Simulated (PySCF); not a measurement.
# C2H4N2Si: NMR shifts at several levels of theory, part 2 of 2

PySCF 2.14.0. Atoms count from 0.

## 9. Nuclear shieldings: wB97X-D/pcSseg-2

The job: settings as JSON, then the geometry in Å.

```
{"job": {"kind": "nmr", "xc": "wB97X-D", "basis": "pcSseg-2", "pop": false}, "charge": 0, "multiplicity": 1}
C     -1.415693     0.333699     0.813275
N     -0.874723     0.237997    -0.323832
Si     0.596022    -0.634693    -0.669136
C      1.809783     0.614422    -1.316980
N      2.583713     1.384357    -1.707505
H     -2.352281     0.907881     0.936025
H     -1.016489    -0.122858     1.744887
H      1.231571    -1.282343     0.519385
H      0.344936    -1.617701    -1.752505
```

With the program's defaults for keys left out, this is: GIAO wB97X-D/pcSseg-2 NMR shielding, non-relativistic, gas phase.

The program printed:

```text
coarse grid: 8400 points
cycle   1  E = -477.5048295488  dE =  3.871e-01  |g| = 5.744e-01  |ddm| = 2.227e+00
cycle   2  E = -477.4388577308  dE =  6.597e-02  |g| = 8.488e-01  |ddm| = 7.216e-01
cycle   3  E = -477.5883337250  dE = -1.495e-01  |g| = 7.578e-02  |ddm| = 4.271e-01
cycle   4  E = -477.5889415877  dE = -6.079e-04  |g| = 6.086e-02  |ddm| = 7.330e-02
cycle   5  E = -477.5896867189  dE = -7.451e-04  |g| = 1.453e-02  |ddm| = 3.538e-02
cycle   6  E = -477.5897351431  dE = -4.842e-05  |g| = 1.966e-03  |ddm| = 1.220e-02
cycle   7  E = -477.5897372613  dE = -2.118e-06  |g| = 6.819e-04  |ddm| = 4.328e-03
final grid: 77816 points
cycle   8  E = -477.6048816648  dE = -1.208e-04  |g| = 6.559e-03  |ddm| = 4.282e-02
cycle   9  E = -477.6048772329  dE =  4.432e-06  |g| = 8.256e-03  |ddm| = 8.231e-03
cycle  10  E = -477.6048905047  dE = -1.327e-05  |g| = 1.266e-03  |ddm| = 4.238e-03
cycle  11  E = -477.6048907761  dE = -2.715e-07  |g| = 5.761e-04  |ddm| = 8.470e-04
cycle  12  E = -477.6048908403  dE = -6.415e-08  |g| = 2.319e-04  |ddm| = 4.451e-04
cycle  13  E = -477.6048908526  dE = -1.229e-08  |g| = 4.585e-05  |ddm| = 1.348e-04
cycle  14  E = -477.6048908533  dE = -6.770e-10  |g| = 1.136e-05  |ddm| = 6.084e-05
converged SCF energy = -477.6048908533

GIAO shielding tensors (ppm)
atom      isotropic    diamagn.    paramagn.     s11        s22        s33       span
  0 C       -3.364     250.488    -253.851   -104.902    -28.667    123.478    228.379
  1 N     -147.486     325.196    -472.682   -542.809   -180.801    281.152    823.961
  2 Si     397.109     877.047    -479.937    329.442    411.887    449.999    120.557
  3 C       55.268     264.446    -209.178    -62.553    -59.952    288.309    350.862
  4 N     -107.547     330.326    -437.873   -311.956   -304.506    293.821    605.777
  5 H       22.636      28.286      -5.650     21.830     22.321     23.757      1.927
  6 H       22.674      30.530      -7.856     20.522     22.333     25.166      4.644
  7 H       26.564      29.202      -2.638     24.134     25.168     30.390      6.256
  8 H       26.264      27.940      -1.676     24.142     24.715     29.935      5.793
```

It took 28 s on 1 thread of Arm Neoverse V1, shared host; peak memory 0.99 GiB.

This run: δ C0 187.8, C3 129.1, N1 407.5, N4 367.6, H5 8.72, H6 8.68 ppm.

## 10. NMR shieldings: LC-wPBE/pcSseg-2

The job, as its differences from that of step 9:

```diff
@@ -1,2 +1,2 @@
-{"job": {"kind": "nmr", "xc": "wB97X-D", "basis": "pcSseg-2", "pop": false}, "charge": 0, "multiplicity": 1}
+{"job": {"kind": "nmr", "xc": "LC-wPBE", "basis": "pcSseg-2", "pop": false}, "charge": 0, "multiplicity": 1}
 C     -1.415693     0.333699     0.813275
```

Level: GIAO LC-wPBE/pcSseg-2 NMR shielding, non-relativistic, gas phase.

The program printed:

```text
coarse grid: 8400 points
cycle   1  E = -477.3438185858  dE =  3.923e-01  |g| = 5.936e-01  |ddm| = 2.224e+00
cycle   2  E = -477.3156734211  dE =  2.815e-02  |g| = 7.796e-01  |ddm| = 6.481e-01
cycle   3  E = -477.4347953975  dE = -1.191e-01  |g| = 7.141e-02  |ddm| = 3.705e-01
cycle   4  E = -477.4355851934  dE = -7.898e-04  |g| = 5.423e-02  |ddm| = 7.264e-02
cycle   5  E = -477.4361753756  dE = -5.902e-04  |g| = 1.500e-02  |ddm| = 3.423e-02
cycle   6  E = -477.4362278952  dE = -5.252e-05  |g| = 2.473e-03  |ddm| = 1.311e-02
cycle   7  E = -477.4362312347  dE = -3.339e-06  |g| = 8.473e-04  |ddm| = 4.923e-03
final grid: 77816 points
cycle   8  E = -477.4502224632  dE = -8.194e-05  |g| = 5.869e-03  |ddm| = 3.136e-02
cycle   9  E = -477.4502245371  dE = -2.074e-06  |g| = 4.599e-03  |ddm| = 4.931e-03
cycle  10  E = -477.4502278841  dE = -3.347e-06  |g| = 1.158e-03  |ddm| = 2.622e-03
cycle  11  E = -477.4502280768  dE = -1.927e-07  |g| = 3.144e-04  |ddm| = 6.678e-04
cycle  12  E = -477.4502281855  dE = -1.087e-07  |g| = 1.672e-04  |ddm| = 3.098e-04
cycle  13  E = -477.4502281056  dE =  7.989e-08  |g| = 3.575e-05  |ddm| = 1.059e-04
cycle  14  E = -477.4502281062  dE = -6.427e-10  |g| = 1.211e-05  |ddm| = 6.933e-05
converged SCF energy = -477.4502281062

GIAO shielding tensors (ppm)
atom      isotropic    diamagn.    paramagn.     s11        s22        s33       span
  0 C       -5.862     248.947    -254.809   -111.002    -36.070    129.486    240.488
  1 N     -145.567     325.303    -470.870   -547.773   -179.457    290.529    838.302
  2 Si     398.497     876.757    -478.260    330.203    414.121    451.167    120.964
  3 C       53.570     264.658    -211.088    -65.301    -63.195    289.205    354.506
  4 N     -103.907     330.263    -434.170   -308.157   -300.887    297.322    605.479
  5 H       22.592      28.550      -5.959     21.764     22.235     23.775      2.010
  6 H       22.692      30.484      -7.793     20.526     22.360     25.189      4.663
  7 H       26.620      29.157      -2.537     24.194     25.184     30.483      6.289
  8 H       26.271      28.015      -1.745     24.148     24.709     29.956      5.809
```

Run time: 34 s. Hardware: 1 thread of Arm Neoverse V1, shared host; peak memory 0.93 GiB.

In short: δ C0 194.2, C3 134.7, N1 409.6, N4 368.0, H5 8.73, H6 8.63 ppm.

## 11. NMR shieldings: PBE0/STO-3G

The job, as its differences from that of step 10:

```diff
@@ -1,2 +1,2 @@
-{"job": {"kind": "nmr", "xc": "LC-wPBE", "basis": "pcSseg-2", "pop": false}, "charge": 0, "multiplicity": 1}
+{"job": {"kind": "nmr", "xc": "PBE0", "basis": "STO-3G", "pop": true}, "charge": 0, "multiplicity": 1}
 C     -1.415693     0.333699     0.813275
```

Level: GIAO PBE0/STO-3G NMR shielding, non-relativistic, gas phase.

The program printed:

```text
coarse grid: 8400 points
cycle   1  E = -471.4096419098  dE =  4.857e-01  |g| = 6.125e-01  |ddm| = 4.097e+00
cycle   2  E = -471.1149126883  dE =  2.947e-01  |g| = 1.220e+00  |ddm| = 1.966e+00
cycle   3  E = -471.5247522436  dE = -4.098e-01  |g| = 1.277e-01  |ddm| = 1.281e+00
cycle   4  E = -471.5278373668  dE = -3.085e-03  |g| = 7.123e-02  |ddm| = 1.895e-01
cycle   5  E = -471.5291503239  dE = -1.313e-03  |g| = 1.355e-02  |ddm| = 8.125e-02
cycle   6  E = -471.5292050536  dE = -5.473e-05  |g| = 1.194e-03  |ddm| = 1.678e-02
cycle   7  E = -471.5292054830  dE = -4.294e-07  |g| = 3.682e-04  |ddm| = 1.998e-03
final grid: 77816 points
cycle   8  E = -471.5077357302  dE = -4.880e-06  |g| = 2.612e-03  |ddm| = 1.074e-02
cycle   9  E = -471.5077328666  dE =  2.864e-06  |g| = 4.345e-03  |ddm| = 8.228e-03
cycle  10  E = -471.5077377263  dE = -4.860e-06  |g| = 1.045e-03  |ddm| = 4.898e-03
cycle  11  E = -471.5077380081  dE = -2.818e-07  |g| = 2.491e-04  |ddm| = 1.222e-03
cycle  12  E = -471.5077380254  dE = -1.725e-08  |g| = 4.272e-05  |ddm| = 3.019e-04
cycle  13  E = -471.5077380259  dE = -4.935e-10  |g| = 4.329e-06  |ddm| = 4.963e-05
converged SCF energy = -471.5077380259

GIAO shielding tensors (ppm)
atom      isotropic    diamagn.    paramagn.     s11        s22        s33       span
  0 C      105.957     253.600    -147.643     14.772    119.230    183.870    169.098
  1 N       -2.393     315.253    -317.646   -428.861     38.476    383.207    812.068
  2 Si     573.427     867.661    -294.235    527.719    577.209    615.352     87.633
  3 C      136.810     266.055    -129.244     61.014     61.299    288.118    227.105
  4 N       29.679     320.899    -291.220   -113.749   -111.241    314.026    427.775
  5 H       24.163      29.337      -5.174     23.298     24.341     24.851      1.553
  6 H       25.083      31.650      -6.567     21.426     25.768     28.055      6.629
  7 H       29.214      31.150      -1.936     25.489     27.142     35.010      9.521
  8 H       28.886      29.470      -0.584     25.815     26.323     34.520      8.705
```

It took 2 s on 1 thread of Arm Neoverse V1, shared host; peak memory 0.37 GiB.

Key values: δ C0 128.7, C3 97.9, N1 297.1, N4 265.0, H5 8.44, H6 7.52 ppm.

## 12. Shielding tensors: PBE0/6-31G

The job, as its differences from that of step 11:

```diff
@@ -1,2 +1,2 @@
-{"job": {"kind": "nmr", "xc": "PBE0", "basis": "STO-3G", "pop": true}, "charge": 0, "multiplicity": 1}
+{"job": {"kind": "nmr", "xc": "PBE0", "basis": "6-31G", "pop": true}, "charge": 0, "multiplicity": 1}
 C     -1.415693     0.333699     0.813275
```

With the program's defaults for keys left out, this is: GIAO PBE0/6-31G NMR shielding, non-relativistic, gas phase.

The program printed:

```text
coarse grid: 8400 points
cycle   1  E = -477.1037670066  dE =  5.177e-01  |g| = 4.515e-01  |ddm| = 3.049e+00
cycle   2  E = -476.9434783231  dE =  1.603e-01  |g| = 9.598e-01  |ddm| = 1.319e+00
cycle   3  E = -477.1583485150  dE = -2.149e-01  |g| = 9.579e-02  |ddm| = 7.825e-01
cycle   4  E = -477.1596305724  dE = -1.282e-03  |g| = 6.674e-02  |ddm| = 1.277e-01
cycle   5  E = -477.1605643090  dE = -9.337e-04  |g| = 1.595e-02  |ddm| = 5.695e-02
cycle   6  E = -477.1606321128  dE = -6.780e-05  |g| = 2.010e-03  |ddm| = 1.765e-02
cycle   7  E = -477.1606332772  dE = -1.164e-06  |g| = 6.274e-04  |ddm| = 3.090e-03
final grid: 77816 points
cycle   8  E = -477.1111958548  dE = -9.562e-06  |g| = 4.993e-03  |ddm| = 1.305e-02
cycle   9  E = -477.1111928210  dE =  3.034e-06  |g| = 6.272e-03  |ddm| = 1.240e-02
cycle  10  E = -477.1112020990  dE = -9.278e-06  |g| = 1.650e-03  |ddm| = 7.318e-03
cycle  11  E = -477.1112027277  dE = -6.287e-07  |g| = 2.454e-04  |ddm| = 1.268e-03
cycle  12  E = -477.1112027369  dE = -9.209e-09  |g| = 1.507e-04  |ddm| = 2.685e-04
cycle  13  E = -477.1112027417  dE = -4.787e-09  |g| = 3.299e-05  |ddm| = 1.289e-04
cycle  14  E = -477.1112027420  dE = -3.207e-10  |g| = 4.621e-06  |ddm| = 3.892e-05
converged SCF energy = -477.1112027420

GIAO shielding tensors (ppm)
atom      isotropic    diamagn.    paramagn.     s11        s22        s33       span
  0 C       30.778     254.568    -223.791    -55.960      6.767    141.527    197.487
  1 N     -116.604     329.365    -445.969   -530.235   -116.625    297.049    827.284
  2 Si     473.960     880.980    -407.020    404.105    488.857    528.918    124.813
  3 C       81.095     268.102    -187.007    -24.161    -21.641    289.088    313.249
  4 N      -70.428     330.300    -400.728   -257.795   -250.512    297.023    554.818
  5 H       23.102      27.790      -4.688     22.549     23.195     23.562      1.013
  6 H       23.071      29.306      -6.235     20.912     23.437     24.863      3.951
  7 H       27.402      28.575      -1.173     23.849     25.922     32.436      8.587
  8 H       26.885      28.132      -1.247     24.093     24.849     31.713      7.621
```

Run time: 4 s. Hardware: 1 thread of Arm Neoverse V1, shared host; peak memory 0.37 GiB.

Key values: δ C0 168.8, C3 118.4, N1 377.3, N4 331.1, H6 9.54, H5 9.51 ppm.

## 13. Run by run: NMR shifts

Shifts (ppm) of some atoms, chosen among heavy atoms and hydrogens apart, means over like atoms, with basis size and wall time:

```csv
run,C0,C3,H6,H7,N1,N4,Si2,functions,time
PBE0/pcSseg-2,187.0,127.9,8.78,5.03,407.6,369.5,-56.7,243,21 s
mPW1PW91/pcSseg-2,186.7,127.8,8.75,5.00,406.6,369.1,-57.1,243,22 s
WP04/pcSseg-2,182.4,124.1,8.36,4.39,390.3,352.8,-63.3,243,22 s
B97-2/pcSseg-2,182.3,124.9,8.72,4.93,394.1,359.5,-57.6,243,21 s
BHandHLYP/pcSseg-2,184.5,130.4,8.51,4.79,409.9,371.0,-58.2,243,21 s
CAM-B3LYP/pcSseg-2,188.4,129.8,8.67,4.92,417.8,368.8,-59.2,243,30 s
wB97X-D/pcSseg-2,187.8,129.1,8.68,4.94,407.5,367.6,-56.4,243,28 s
LC-wPBE/pcSseg-2,194.2,134.7,8.63,4.87,409.6,368.0,-51.8,243,34 s
PBE0/STO-3G,128.7,97.9,7.52,3.56,297.1,265.0,-55.8,33,2 s
PBE0/6-31G,168.8,118.4,9.54,5.47,377.3,331.1,-29.2,57,4 s
```

## 14. Summary of results

This closing draws on all 2 parts.

```
                                                              quantity                                             value
                                                           point group                                                C1
                                  rotational constants (main isotopes)                             10.52, 2.20, 1.93 GHz
                                13C shifts against TMS (PBE0/pcSseg-2)                                  187.0, 127.9 ppm
1H shifts against TMS (PBE0/pcSseg-2, means over atoms taken as alike)                              8.79, 8.78, 5.03 ppm
                                15N shifts against NH3 (PBE0/pcSseg-2)                                  407.6, 369.5 ppm
                               29Si shifts against TMS (PBE0/pcSseg-2)                                         -56.7 ppm
                                              range of the shift of N1                                297.1 to 417.8 ppm
                                         property runs in this session  10, of which 0 failed and 1 gave unsound results
```

Single values in the summary come from the first run of each kind that ended normally (PBE0/pcSseg-2), which need not be the best level. Relaxing lowered the energy by 0.292 eV in 7 steps; the close pair that moved most is Si2–H8, from 1.427 to 1.484 Å. No frequency check was run at this level, so the end point may be a saddle. At PBE0/pcSseg-2: Shielding is most anisotropic at N1 (span 818 ppm, paramagnetic term -471 ppm). Across the 10 runs the shift of N1 moves most, between 297.1 (PBE0/STO-3G) and 417.8 ppm (CAM-B3LYP/pcSseg-2). A minimal basis is unusable for shieldings, so that end is no result.
